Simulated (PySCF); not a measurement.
**One shape, several levels: CH2Se (methaneselone)**

Aim: a comparison of 6 runs (BHLYP/def2-TZVPP, CAM-B3LYP/def2-TZVPP, r2SCAN/def2-TZVPP, revPBE/def2-TZVPP, wB97M-V/def2-TZVPP, SCS-MP2/def2-TZVPP) of CH2Se (methaneselone). Input form: a Python script.

Program for the calculation: PySCF 2.14.0.

1 further run of the same task is left out (set aside as unsound or not needed).

## 1. The molecule

The species is CH2Se (4 atoms), meant as a singlet with charge 0. As SMILES, `C=[Se]`. One bond was lengthened or shortened from a relaxed shape.

Bond lengths: C1–Se2 1.741 Å, C1–H3 1.250 Å, C1–H4 1.087 Å. Angles: Se2–C1–H3 121.8°, Se2–C1–H4 121.8°, H3–C1–H4 116.4°.

## 2. A single-point energy at BHLYP/def2-TZVPP (run 1)

Input file input.xyz:

```xyz
4
CH2Se
C     -0.060894     0.120477    -0.070371
Se     1.452656     0.441287     0.726989
H     -0.586530    -1.013730    -0.053570
H     -0.599594     0.895687    -0.609601
```

Input file input.py:

```python
from pyscf import gto, dft

system = gto.Mole()
system.atom = 'input.xyz'
system.spin = 0
system.verbose = 4
system.basis = 'def2-tzvpp'
system.charge = 0
system.max_memory = 1860
system.build()

ks = dft.RKS(system)
ks.xc = 'bhandhlyp'
ks.grids.level = 5
ks.conv_tol = 1e-10
ks.kernel()
if not ks.converged:
    ks = ks.newton().run(ks.mo_coeff, ks.mo_occ)

etot = ks.e_tot
print('E = %.10f Eh' % etot)
```

Started as:

```bash
$ OMP_NUM_THREADS=1 python input.py
```

What it wrote:

```text
PySCF version 2.14.0

[... 72 lines left out ...]
converged SCF energy = -2440.77832386672
E = -2440.7783238667 Eh
```

Wall time 12 s (1 thread of Arm Neoverse V2, shared host); peak memory 0.55 GiB.

## 3. The energy at CAM-B3LYP/def2-TZVPP (run 2)

Input file run.py:

```python
from pyscf import gto, dft

mol = gto.M(
    atom=[
    ('C', (-0.060894, 0.120477, -0.070371)),
    ('Se', (1.452656, 0.441287, 0.726989)),
    ('H', (-0.586530, -1.013730, -0.053570)),
    ('H', (-0.599594, 0.895687, -0.609601)),
],
    max_memory=1860,
    spin=0,
    verbose=4,
    basis='def2-tzvpp',
)

calc0 = dft.RKS(mol, xc='cam-b3lyp')
calc0.grids.level = 5
calc0.conv_tol = 1e-10
calc0.kernel()
if not calc0.converged:
    calc0 = calc0.newton().run(calc0.mo_coeff, calc0.mo_occ)

e_final = calc0.e_tot
print('E(%s) = %.9f' % ('CAM-B3LYP', e_final))
```

Started as:

```bash
$ OMP_NUM_THREADS=1 python run.py
```

What it wrote:

```text
PySCF version 2.14.0

[... 72 lines left out ...]
converged SCF energy = -2440.91870352452
E(CAM-B3LYP) = -2440.918703525
```

It took 22 s on 1 thread of Arm Neoverse V2, shared host; peak memory 0.55 GiB.

Run 3 isn't shown in full; the table further down has it.

## 4. The energy at revPBE/def2-TZVPP (run 4)

Input file run.py:

```python
from pyscf import gto, dft

mol = gto.M(
    atom='''
C       -0.060894       0.120477      -0.070371
Se       1.452656       0.441287       0.726989
H       -0.586530      -1.013730      -0.053570
H       -0.599594       0.895687      -0.609601
''',
    verbose=4,
    basis='def2-tzvpp',
    max_memory=1860,
    charge=0,
)

ks = dft.RKS(mol)
ks.xc = 'revpbe'
ks.grids.level = 5
ks.conv_tol = 1e-10
ks.kernel()
if not ks.converged:
    ks = ks.newton().run(ks.mo_coeff, ks.mo_occ)

e_final = ks.e_tot
print('E = %.10f Eh' % e_final)
```

Started as:

```bash
$ OMP_NUM_THREADS=1 python run.py
```

What it wrote:

```text
PySCF version 2.14.0

[... 74 lines left out ...]
converged SCF energy = -2440.6175155498
E = -2440.6175155498 Eh
```

It took 11 s on 1 thread of Arm Neoverse V2, shared host; peak memory 0.55 GiB.

Run 5 isn't shown in full; the table further down has it.

## 5. A single-point energy at SCS-MP2/def2-TZVPP (run 6)

input.xyz is that of step 2.

Input file input.py:

```python
from pyscf import gto, scf, mp

mol = gto.M(
    atom='input.xyz',
    verbose=4,
    max_memory=1860,
    spin=0,
    charge=0,
    basis='def2-tzvpp',
)

hf = scf.RHF(mol)
hf.conv_tol = 1e-10
hf.kernel()
if not hf.converged:
    hf = hf.newton().run(hf.mo_coeff, hf.mo_occ)

pt = mp.MP2(hf, frozen=10).run()
e_tot = hf.e_tot + 1.2 * pt.e_corr_os + pt.e_corr_ss / 3
print(f'total energy: {e_tot:.8f} hartree')
```

Started as:

```bash
$ OMP_NUM_THREADS=1 python input.py
```

What it wrote:

```text
PySCF version 2.14.0

[... 60 lines left out ...]
converged SCF energy = -2438.83118303848
[... 1 line left out ...]
******** <class 'pyscf.mp.mp2.RMP2'> ********
nocc = 11, nmo = 97
frozen orbitals 10
E(RMP2) = -2439.26784747431  E_corr = -0.436664435833724
E(SCS-RMP2) = -2439.25297365746  E_corr = -0.421790618980042
E_corr(same-spin) = -0.117930812331262
E_corr(oppo-spin) = -0.318733623502462
total energy: -2439.25297366 hartree
```

Run time: 3.3 s. Hardware: 1 thread of Arm Neoverse V2, shared host; peak memory 0.29 GiB.

## 6. Overview of the runs

```tsv
run	level	nlc grid	integration grid	energy (Eh)	dipole moment (D) of the reference	HOMO energy (eV)	LUMO energy (eV)	wall time
1	BHLYP/def2-TZVPP	–	5	-2440.778324	1.57	-7.43	-1.74	12 s
2	CAM-B3LYP/def2-TZVPP	–	5	-2440.918704	1.47	-7.73	-1.63	22 s
3	r2SCAN/def2-TZVPP	–	5	-2440.782719	1.48	-5.52	-3.61	23 s
4	revPBE/def2-TZVPP	–	5	-2440.617516	1.31	-5.26	-3.61	11 s
5	wB97M-V/def2-TZVPP	1	5	-2440.662640	1.43	-8.60	-0.62	50 s
6	SCS-MP2/def2-TZVPP	–	–	-2439.252974	1.90	-8.99	0.80	3.3 s
```

## 7. What came out

```
                                           quantity           value
                                run 6: total energy  -2439.25297 Eh
        run 6: dipole moment (Hartree–Fock density)          1.90 D
         run 6: HOMO energy (Hartree–Fock orbitals)        -8.99 eV
         run 6: LUMO energy (Hartree–Fock orbitals)         0.80 eV
       run 6: HOMO–LUMO gap (Hartree–Fock orbitals)         9.79 eV
run 6: correlation energy (10 core orbitals frozen)      -421.8 mEh
```

**Reading.** Over runs 1, 2, 3, 4, 5 the dipole moment (its size) runs from 1.31 D (revPBE/def2-TZVPP) to 1.57 D (BHLYP/def2-TZVPP). Over runs 1, 2, 3, 4, 5 the HOMO–LUMO gap runs from 1.65 eV (revPBE/def2-TZVPP) to 7.97 eV (wB97M-V/def2-TZVPP). Totals of different functionals can't be ranked against each other. All runs together took 2 min, the longest 50 s.
